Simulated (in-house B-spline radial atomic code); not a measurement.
# Og⁴⁺: a fraction of an electron moved 7s → 7f

How does the LDA (VWN5) energy of Og⁴⁺ change when part of an electron is moved 7s → 7f?

Program: in-house B-spline radial atomic code version 1. Level of theory: scalar-relativistic (spin-free one-electron X2C) LDA (Slater, VWN5), spin-polarised, spherical fractional occupations, Fermi nucleus, basis-set limit. These are calculated values, not measurements, unless marked.

## Step 1: What is computed

* element: oganesson (Z = 118)
* charge: +4
* electrons: 114
* configuration: [Rn] 5f14 6d10 7s2 7p2
* Hamiltonian: scalar-relativistic (X2C)
* nucleus: Fermi, rms radius 6.135 fm

The outer shells:

[Rn] 5f14 6d10 7s2 7p2
```
[Rn] core
5f [↑↓][↑↓][↑↓][↑↓][↑↓][↑↓][↑↓]
6d [↑↓][↑↓][↑↓][↑↓][↑↓]
7s [↑↓]
7p [↑ ][↑ ][  ]
```

Where spins are not typed, each open shell is filled with up spins first.

## Step 2: The start, at fraction 0

Settings, as recorded:

```ini
Z = 118
electrons = 114.0
configuration = [Rn] 5f14 6d10 7s2 7p2
hamiltonian = x2c
method = lda,vwn
spin_polarised = True
nucleus = fermi
rms_radius = 6.1351936736526005
mass_number = 295
atomic_mass = 295.216178
speed_of_light = 137.035999084
```

From the run's result record (rounded, not every field):

```text
status: converged
scf [iteration, energy, orbital gradient]:
  - [1, -54273.6108989, 4.15]
  - [2, -54289.1717186, 0.424]
  - [3, -54291.978901, 0.185]
  - [4, -54292.2014993, 0.0727]
  - [5, -54292.2207433, 0.0193]
  - [6, -54292.2244923, 0.00255]
  - [7, -54292.2246127, 0.000525]
  - [8, -54292.2246198, 4.45e-05]
  - [9, -54292.2246198, 2.86e-06]
  - [10, -54292.2246198, 1.44e-07]
energy [hartree]: {"total": -54292.2246198, "kinetic": 82720.4030371, "nuclear": -155133.970307, "coulomb": 18892.7149256, "xc": -771.372275955}
orbitals [hartree, bohr; first row names the columns]:
  - ["name", "occ", "eps", "<r>", "<r^2>", "<1/r>", "r_max"]
  - ["1s up", 1.0, -8117.1583, 0.0077338, 9.3516e-05, 278.79, 0.0033454]
  - ["1s down", 1.0, -8117.1566, 0.0077338, 9.3516e-05, 278.79, 0.0033454]
  - ["2s up", 1.0, -1698.4944, 0.035762, 0.0015958, 71.292, 0.030415]
  - ["2s down", 1.0, -1698.4935, 0.035762, 0.0015958, 71.292, 0.030415]
  - ["2p up", 3.0, -1250.3339, 0.03737, 0.0017444, 35.745, 0.028187]
  - ["2p down", 3.0, -1250.3327, 0.03737, 0.0017444, 35.745, 0.028187]
  - ["3s up", 1.0, -462.8038, 0.096715, 0.010901, 23.204, 0.090245]
  - ["3s down", 1.0, -462.80286, 0.096715, 0.010901, 23.204, 0.090245]
  - ["3p up", 3.0, -343.96515, 0.10708, 0.013462, 14.061, 0.099329]
  - ["3p down", 3.0, -343.96418, 0.10708, 0.013462, 14.061, 0.099329]
  - ["3d up", 5.0, -269.63023, 0.10133, 0.012, 11.83, 0.083689]
  - ["3d down", 5.0, -269.62937, 0.10133, 0.012, 11.83, 0.083689]
  - ["4s up", 1.0, -137.35964, 0.20796, 0.049118, 9.3863, 0.20095]
  - ["4s down", 1.0, -137.35848, 0.20796, 0.049118, 9.3863, 0.20095]
  - ["4p up", 3.0, -98.806358, 0.23578, 0.063383, 6.3551, 0.22724]
  - ["4p down", 3.0, -98.80514, 0.23578, 0.063383, 6.3552, 0.22724]
  - ["4d up", 5.0, -71.135507, 0.24696, 0.07017, 5.424, 0.23307]
  - ["4d down", 5.0, -71.134253, 0.24696, 0.07017, 5.4241, 0.23307]
  - ["5s up", 1.0, -39.092991, 0.40745, 0.18608, 4.2146, 0.39772]
  - ["5s down", 1.0, -39.090984, 0.40745, 0.18608, 4.2146, 0.39772]
  - ["5p up", 3.0, -25.948248, 0.47361, 0.25203, 3.0445, 0.45842]
  - ["5p down", 3.0, -25.946174, 0.4736, 0.25201, 3.0446, 0.45842]
  - ["4f up", 7.0, -48.235505, 0.23344, 0.06265, 5.0013, 0.19508]
  - ["4f down", 7.0, -48.234313, 0.23344, 0.062649, 5.0013, 0.19508]
  - ["5d up", 5.0, -15.772253, 0.53615, 0.32538, 2.5322, 0.50774]
  - ["5d down", 5.0, -15.769731, 0.53612, 0.32534, 2.5324, 0.50773]
  - ["6s up", 1.0, -9.5507008, 0.80503, 0.72105, 1.8778, 0.76997]
  - ["6s down", 1.0, -9.5458664, 0.80498, 0.72094, 1.8779, 0.76996]
  - ["6p up", 3.0, -5.689916, 0.98934, 1.0919, 1.3675, 0.92654]
  - ["6p down", 3.0, -5.6839886, 0.98857, 1.0898, 1.3684, 0.92656]
  - ["5f up", 7.0, -7.1279778, 0.61238, 0.43229, 2.1132, 0.54711]
  - ["5f down", 7.0, -7.1248044, 0.6123, 0.43216, 2.1135, 0.54707]
  - ["6d up", 5.0, -2.7753411, 1.2892, 1.8731, 1.0098, 1.1491]
  - ["6d down", 5.0, -2.7600177, 1.2821, 1.851, 1.0151, 1.1472]
  - ["7s up", 1.0, -2.427754, 1.7343, 3.3346, 0.77791, 1.6054]
  - ["7s down", 1.0, -2.389116, 1.7225, 3.291, 0.78562, 1.5964]
  - ["7p up", 2.0, -1.5682713, 2.252, 5.6177, 0.5646, 2.0756]
sum_r [bohr^k]: {"-1": 1451.252, "1": 55.6805, "2": 57.95112}
```

It took 0.36 s on 1 thread, shared host.

## Step 3: 0.125 electron moved 7s → 7f

The settings differ from step 2 so:

```diff
@@ -2,3 +2,3 @@
 electrons = 114.0
-configuration = [Rn] 5f14 6d10 7s2 7p2
+configuration = [Rn] 5f14 6d10 7s1.875 7p2 7f0.125
 hamiltonian = x2c
```

From the record:

```text
status: converged
scf [iteration, energy, orbital gradient]:
  - [1, -54273.3201875, 4.15]
  - [2, -54288.9609735, 0.424]
  - [3, -54291.7396235, 0.185]
  - [4, -54291.9612554, 0.0727]
  - [5, -54291.980515, 0.0193]
  - [6, -54291.9842393, 0.00252]
  - [7, -54291.9843562, 0.000523]
  - [8, -54291.9843632, 4.25e-05]
  - [9, -54291.9843632, 2.82e-06]
  - [10, -54291.9843632, 1.11e-07]
energy [hartree]: {"total": -54291.9843632, "kinetic": 82719.8330047, "nuclear": -155129.009775, "coulomb": 18888.5117655, "xc": -771.319358724}
orbitals [hartree, bohr; first row names the columns]:
  - ["name", "occ", "eps", "<r>"]
  - ["1s up", 1.0, -8117.1981, 0.0077338]
  - ["1s down", 1.0, -8117.1959, 0.0077338]
  - ["2s up", 1.0, -1698.5326, 0.035762]
  - ["2s down", 1.0, -1698.5315, 0.035762]
  - ["2p up", 3.0, -1250.3719, 0.03737]
  - ["2p down", 3.0, -1250.3706, 0.03737]
  - ["3s up", 1.0, -462.84155, 0.096715]
  - ["3s down", 1.0, -462.84046, 0.096715]
  - ["3p up", 3.0, -344.00286, 0.10708]
  - ["3p down", 3.0, -344.00175, 0.10708]
  - ["3d up", 5.0, -269.66789, 0.10133]
  - ["3d down", 5.0, -269.66691, 0.10133]
  - ["4s up", 1.0, -137.39731, 0.20796]
  - ["4s down", 1.0, -137.39599, 0.20796]
  - ["4p up", 3.0, -98.844008, 0.23578]
  - ["4p down", 3.0, -98.842613, 0.23578]
  - ["4d up", 5.0, -71.173138, 0.24696]
  - ["4d down", 5.0, -71.171697, 0.24696]
  - ["5s up", 1.0, -39.130498, 0.40745]
  - ["5s down", 1.0, -39.128212, 0.40745]
  - ["5p up", 3.0, -25.98569, 0.47361]
  - ["5p down", 3.0, -25.983301, 0.47359]
  - ["4f up", 7.0, -48.273127, 0.23344]
  - ["4f down", 7.0, -48.271751, 0.23344]
  - ["5d up", 5.0, -15.809617, 0.53614]
  - ["5d down", 5.0, -15.806719, 0.53611]
  - ["6s up", 1.0, -9.5875954, 0.805]
  - ["6s down", 1.0, -9.5821345, 0.80493]
  - ["6p up", 3.0, -5.726423, 0.98923]
  - ["6p down", 3.0, -5.7193542, 0.9883]
  - ["5f up", 7.0, -7.1652153, 0.61236]
  - ["5f down", 7.0, -7.16159, 0.61226]
  - ["6d up", 5.0, -2.8104975, 1.288]
  - ["6d down", 5.0, -2.7927242, 1.2805]
  - ["7s up", 1.0, -2.4591118, 1.7307]
  - ["7s down", 0.875, -2.4165703, 1.719]
  - ["7p up", 2.0, -1.5934571, 2.2435]
  - ["7f up", 0.125, -0.49267875, 5.2157]
sum_r [bohr^k]: {"-1": 1451.208, "1": 56.07769, "2": 61.20996}
energy_minus_base [hartree]: 0.240256632
```

Wall time 0.25 s (1 thread, shared host).

energy_minus_base is the energy less that of the reference run.

## Step 4: 0.25 electron moved 7s → 7f

The settings differ from step 3 so:

```diff
@@ -2,3 +2,3 @@
 electrons = 114.0
-configuration = [Rn] 5f14 6d10 7s1.875 7p2 7f0.125
+configuration = [Rn] 5f14 6d10 7s1.75 7p2 7f0.25
 hamiltonian = x2c
```

From the record:

```text
status: converged
scf [iteration, energy, orbital gradient]:
  - [1, -54273.0284748, 4.15]
  - [2, -54288.7487412, 0.424]
  - [3, -54291.4991951, 0.185]
  - [4, -54291.720044, 0.0727]
  - [5, -54291.7394225, 0.0192]
  - [6, -54291.7431193, 0.00249]
  - [7, -54291.7432325, 0.000521]
  - [8, -54291.7432394, 4.02e-05]
  - [9, -54291.7432394, 2.74e-06]
  - [10, -54291.7432394, 1.03e-07]
energy [hartree]: {"total": -54291.7432394, "kinetic": 82719.2578922, "nuclear": -155124.085285, "coulomb": 18884.3530125, "xc": -771.268859528}
orbitals [hartree, bohr; first row names the columns]:
  - ["name", "occ", "eps", "<r>"]
  - ["1s up", 1.0, -8117.2375, 0.0077338]
  - ["1s down", 1.0, -8117.2348, 0.0077338]
  - ["2s up", 1.0, -1698.5704, 0.035762]
  - ["2s down", 1.0, -1698.5691, 0.035762]
  - ["2p up", 3.0, -1250.4096, 0.03737]
  - ["2p down", 3.0, -1250.4081, 0.03737]
  - ["3s up", 1.0, -462.87894, 0.096715]
  - ["3s down", 1.0, -462.8777, 0.096715]
  - ["3p up", 3.0, -344.04021, 0.10708]
  - ["3p down", 3.0, -344.03896, 0.10708]
  - ["3d up", 5.0, -269.7052, 0.10133]
  - ["3d down", 5.0, -269.70408, 0.10133]
  - ["4s up", 1.0, -137.43461, 0.20796]
  - ["4s down", 1.0, -137.43313, 0.20796]
  - ["4p up", 3.0, -98.881299, 0.23578]
  - ["4p down", 3.0, -98.879725, 0.23578]
  - ["4d up", 5.0, -71.210411, 0.24696]
  - ["4d down", 5.0, -71.20878, 0.24696]
  - ["5s up", 1.0, -39.167645, 0.40745]
  - ["5s down", 1.0, -39.165075, 0.40745]
  - ["5p up", 3.0, -26.022772, 0.4736]
  - ["5p down", 3.0, -26.020064, 0.47359]
  - ["4f up", 7.0, -48.310389, 0.23344]
  - ["4f down", 7.0, -48.308827, 0.23344]
  - ["5d up", 5.0, -15.846621, 0.53614]
  - ["5d down", 5.0, -15.843341, 0.5361]
  - ["6s up", 1.0, -9.624127, 0.80498]
  - ["6s down", 1.0, -9.6180297, 0.80488]
  - ["6p up", 3.0, -5.7625632, 0.98912]
  - ["6p down", 3.0, -5.7543328, 0.98804]
  - ["5f up", 7.0, -7.2020919, 0.61234]
  - ["5f down", 7.0, -7.1980082, 0.61223]
  - ["6d up", 5.0, -2.8452816, 1.2868]
  - ["6d down", 5.0, -2.8250155, 1.2789]
  - ["7s up", 1.0, -2.4900921, 1.7271]
  - ["7s down", 0.75, -2.4435623, 1.7156]
  - ["7p up", 2.0, -1.6182318, 2.2346]
  - ["7f up", 0.25, -0.50884176, 5.1545]
sum_r [bohr^k]: {"-1": 1451.165, "1": 56.45963, "2": 64.27528}
energy_minus_base [hartree]: 0.481380471
```

It took 0.25 s on 1 thread, shared host.

## Step 5: 0.375 electron moved 7s → 7f

The settings differ from step 4 so:

```diff
@@ -2,3 +2,3 @@
 electrons = 114.0
-configuration = [Rn] 5f14 6d10 7s1.75 7p2 7f0.25
+configuration = [Rn] 5f14 6d10 7s1.625 7p2 7f0.375
 hamiltonian = x2c
```

From the record:

```text
status: converged
scf [iteration, energy, orbital gradient]:
  - [1, -54272.7351523, 4.15]
  - [2, -54288.5340018, 0.424]
  - [3, -54291.257144, 0.185]
  - [4, -54291.4772747, 0.0726]
  - [5, -54291.4968038, 0.0192]
  - [6, -54291.5004712, 0.00246]
  - [7, -54291.5005805, 0.000518]
  - [8, -54291.5005873, 3.78e-05]
  - [9, -54291.5005873, 2.65e-06]
  - [10, -54291.5005873, 1.08e-07]
energy [hartree]: {"total": -54291.5005873, "kinetic": 82718.6767661, "nuclear": -155119.197142, "coulomb": 18880.2398487, "xc": -771.220059991}
orbitals [hartree, bohr; first row names the columns]:
  - ["name", "occ", "eps", "<r>"]
  - ["1s up", 1.0, -8117.2765, 0.0077338]
  - ["1s down", 1.0, -8117.2733, 0.0077338]
  - ["2s up", 1.0, -1698.6079, 0.035762]
  - ["2s down", 1.0, -1698.6064, 0.035762]
  - ["2p up", 3.0, -1250.4469, 0.03737]
  - ["2p down", 3.0, -1250.4453, 0.03737]
  - ["3s up", 1.0, -462.91596, 0.096715]
  - ["3s down", 1.0, -462.91456, 0.096715]
  - ["3p up", 3.0, -344.07719, 0.10708]
  - ["3p down", 3.0, -344.07579, 0.10708]
  - ["3d up", 5.0, -269.74213, 0.10133]
  - ["3d down", 5.0, -269.74088, 0.10133]
  - ["4s up", 1.0, -137.47155, 0.20796]
  - ["4s down", 1.0, -137.46989, 0.20796]
  - ["4p up", 3.0, -98.918219, 0.23578]
  - ["4p down", 3.0, -98.916464, 0.23578]
  - ["4d up", 5.0, -71.247312, 0.24696]
  - ["4d down", 5.0, -71.245489, 0.24696]
  - ["5s up", 1.0, -39.204422, 0.40745]
  - ["5s down", 1.0, -39.201564, 0.40745]
  - ["5p up", 3.0, -26.059484, 0.4736]
  - ["5p down", 3.0, -26.056451, 0.47359]
  - ["4f up", 7.0, -48.34728, 0.23344]
  - ["4f down", 7.0, -48.345529, 0.23344]
  - ["5d up", 5.0, -15.883254, 0.53613]
  - ["5d down", 5.0, -15.879587, 0.53609]
  - ["6s up", 1.0, -9.6602839, 0.80495]
  - ["6s down", 1.0, -9.6535408, 0.80482]
  - ["6p up", 3.0, -5.7983254, 0.98901]
  - ["6p down", 3.0, -5.7889124, 0.98776]
  - ["5f up", 7.0, -7.2385963, 0.61232]
  - ["5f down", 7.0, -7.2340481, 0.61219]
  - ["6d up", 5.0, -2.8796804, 1.2856]
  - ["6d down", 5.0, -2.856878, 1.2773]
  - ["7s up", 1.0, -2.5206777, 1.7236]
  - ["7s down", 0.625, -2.4700764, 1.7122]
  - ["7p up", 2.0, -1.6426315, 2.2257]
  - ["7f up", 0.375, -0.52212392, 5.0907]
sum_r [bohr^k]: {"-1": 1451.122, "1": 56.82627, "2": 67.15286}
energy_minus_base [hartree]: 0.724032541
```

Run time: 0.24 s. Hardware: 1 thread, shared host.

## Step 6: 0.5 electron moved 7s → 7f

The settings differ from step 5 so:

```diff
@@ -2,3 +2,3 @@
 electrons = 114.0
-configuration = [Rn] 5f14 6d10 7s1.625 7p2 7f0.375
+configuration = [Rn] 5f14 6d10 7s1.5 7p2 7f0.5
 hamiltonian = x2c
```

From the record:

```text
status: converged
scf [iteration, energy, orbital gradient]:
  - [1, -54272.4400194, 4.15]
  - [2, -54288.3163982, 0.424]
  - [3, -54291.0133073, 0.185]
  - [4, -54291.232766, 0.0726]
  - [5, -54291.2524611, 0.0191]
  - [6, -54291.2560976, 0.00243]
  - [7, -54291.2562031, 0.000514]
  - [8, -54291.2562097, 3.56e-05]
  - [9, -54291.2562097, 2.55e-06]
  - [10, -54291.2562097, 1.18e-07]
energy [hartree]: {"total": -54291.2562097, "kinetic": 82718.0893838, "nuclear": -155114.342699, "coulomb": 18876.169821, "xc": -771.172715778}
orbitals [hartree, bohr; first row names the columns]:
  - ["name", "occ", "eps", "<r>"]
  - ["1s up", 1.0, -8117.3152, 0.0077338]
  - ["1s down", 1.0, -8117.3115, 0.0077338]
  - ["2s up", 1.0, -1698.645, 0.035762]
  - ["2s down", 1.0, -1698.6433, 0.035762]
  - ["2p up", 3.0, -1250.4839, 0.03737]
  - ["2p down", 3.0, -1250.4821, 0.03737]
  - ["3s up", 1.0, -462.95263, 0.096715]
  - ["3s down", 1.0, -462.95107, 0.096715]
  - ["3p up", 3.0, -344.11382, 0.10708]
  - ["3p down", 3.0, -344.11228, 0.10708]
  - ["3d up", 5.0, -269.77872, 0.10133]
  - ["3d down", 5.0, -269.77733, 0.10133]
  - ["4s up", 1.0, -137.50814, 0.20796]
  - ["4s down", 1.0, -137.50631, 0.20796]
  - ["4p up", 3.0, -98.954789, 0.23578]
  - ["4p down", 3.0, -98.952851, 0.23578]
  - ["4d up", 5.0, -71.283864, 0.24696]
  - ["4d down", 5.0, -71.281845, 0.24696]
  - ["5s up", 1.0, -39.240849, 0.40745]
  - ["5s down", 1.0, -39.237699, 0.40745]
  - ["5p up", 3.0, -26.095846, 0.4736]
  - ["5p down", 3.0, -26.092485, 0.47358]
  - ["4f up", 7.0, -48.38382, 0.23344]
  - ["4f down", 7.0, -48.381878, 0.23344]
  - ["5d up", 5.0, -15.919537, 0.53613]
  - ["5d down", 5.0, -15.915478, 0.53608]
  - ["6s up", 1.0, -9.6960873, 0.80493]
  - ["6s down", 1.0, -9.688689, 0.80477]
  - ["6p up", 3.0, -5.8337304, 0.9889]
  - ["6p down", 3.0, -5.8231135, 0.98749]
  - ["5f up", 7.0, -7.2747498, 0.6123]
  - ["5f down", 7.0, -7.2697309, 0.61216]
  - ["6d up", 5.0, -2.913714, 1.2844]
  - ["6d down", 5.0, -2.888331, 1.2756]
  - ["7s up", 1.0, -2.550887, 1.7201]
  - ["7s down", 0.5, -2.496128, 1.7088]
  - ["7p up", 2.0, -1.6666837, 2.2169]
  - ["7f up", 0.5, -0.53392495, 5.028]
sum_r [bohr^k]: {"-1": 1451.08, "1": 57.17871, "2": 69.86032}
energy_minus_base [hartree]: 0.968410105
```

Wall time 0.25 s (1 thread, shared host).

## Step 7: 0.625 electron moved 7s → 7f

The settings differ from step 6 so:

```diff
@@ -2,3 +2,3 @@
 electrons = 114.0
-configuration = [Rn] 5f14 6d10 7s1.5 7p2 7f0.5
+configuration = [Rn] 5f14 6d10 7s1.375 7p2 7f0.625
 hamiltonian = x2c
```

From the record:

```text
status: converged
scf [iteration, energy, orbital gradient]:
  - [1, -54272.1429676, 4.15]
  - [2, -54288.0957536, 0.424]
  - [3, -54290.7676043, 0.185]
  - [4, -54290.9864335, 0.0726]
  - [5, -54291.0063034, 0.0191]
  - [6, -54291.009908, 0.00241]
  - [7, -54291.0100097, 0.000509]
  - [8, -54291.0100161, 3.36e-05]
  - [9, -54291.0100161, 2.44e-06]
  - [10, -54291.0100161, 1.31e-07]
energy [hartree]: {"total": -54291.0100161, "kinetic": 82717.4956294, "nuclear": -155109.519776, "coulomb": 18872.1408312, "xc": -771.126700499}
orbitals [hartree, bohr; first row names the columns]:
  - ["name", "occ", "eps", "<r>"]
  - ["1s up", 1.0, -8117.3537, 0.0077338]
  - ["1s down", 1.0, -8117.3494, 0.0077338]
  - ["2s up", 1.0, -1698.6818, 0.035762]
  - ["2s down", 1.0, -1698.68, 0.035762]
  - ["2p up", 3.0, -1250.5206, 0.03737]
  - ["2p down", 3.0, -1250.5187, 0.03737]
  - ["3s up", 1.0, -462.98897, 0.096715]
  - ["3s down", 1.0, -462.98725, 0.096715]
  - ["3p up", 3.0, -344.15011, 0.10708]
  - ["3p down", 3.0, -344.14842, 0.10708]
  - ["3d up", 5.0, -269.81497, 0.10133]
  - ["3d down", 5.0, -269.81344, 0.10133]
  - ["4s up", 1.0, -137.5444, 0.20796]
  - ["4s down", 1.0, -137.54239, 0.20796]
  - ["4p up", 3.0, -98.991027, 0.23578]
  - ["4p down", 3.0, -98.988904, 0.23578]
  - ["4d up", 5.0, -71.320084, 0.24696]
  - ["4d down", 5.0, -71.317868, 0.24696]
  - ["5s up", 1.0, -39.276945, 0.40745]
  - ["5s down", 1.0, -39.273499, 0.40745]
  - ["5p up", 3.0, -26.131876, 0.4736]
  - ["5p down", 3.0, -26.128182, 0.47358]
  - ["4f up", 7.0, -48.420028, 0.23344]
  - ["4f down", 7.0, -48.417891, 0.23344]
  - ["5d up", 5.0, -15.955488, 0.53612]
  - ["5d down", 5.0, -15.951033, 0.53607]
  - ["6s up", 1.0, -9.7315549, 0.8049]
  - ["6s down", 1.0, -9.7234922, 0.80471]
  - ["6p up", 3.0, -5.8687961, 0.98879]
  - ["6p down", 3.0, -5.8569538, 0.98721]
  - ["5f up", 7.0, -7.3105701, 0.61228]
  - ["5f down", 7.0, -7.3050746, 0.61212]
  - ["6d up", 5.0, -2.9473999, 1.2832]
  - ["6d down", 5.0, -2.9193905, 1.274]
  - ["7s up", 1.0, -2.5807363, 1.7166]
  - ["7s down", 0.375, -2.5217297, 1.7054]
  - ["7p up", 2.0, -1.6904085, 2.2083]
  - ["7f up", 0.625, -0.54477764, 4.9675]
sum_r [bohr^k]: {"-1": 1451.037, "1": 57.51802, "2": 72.41341}
energy_minus_base [hartree]: 1.21460374
```

Run time: 0.25 s. Hardware: 1 thread, shared host.

(Part 1 of 2 ends here.)
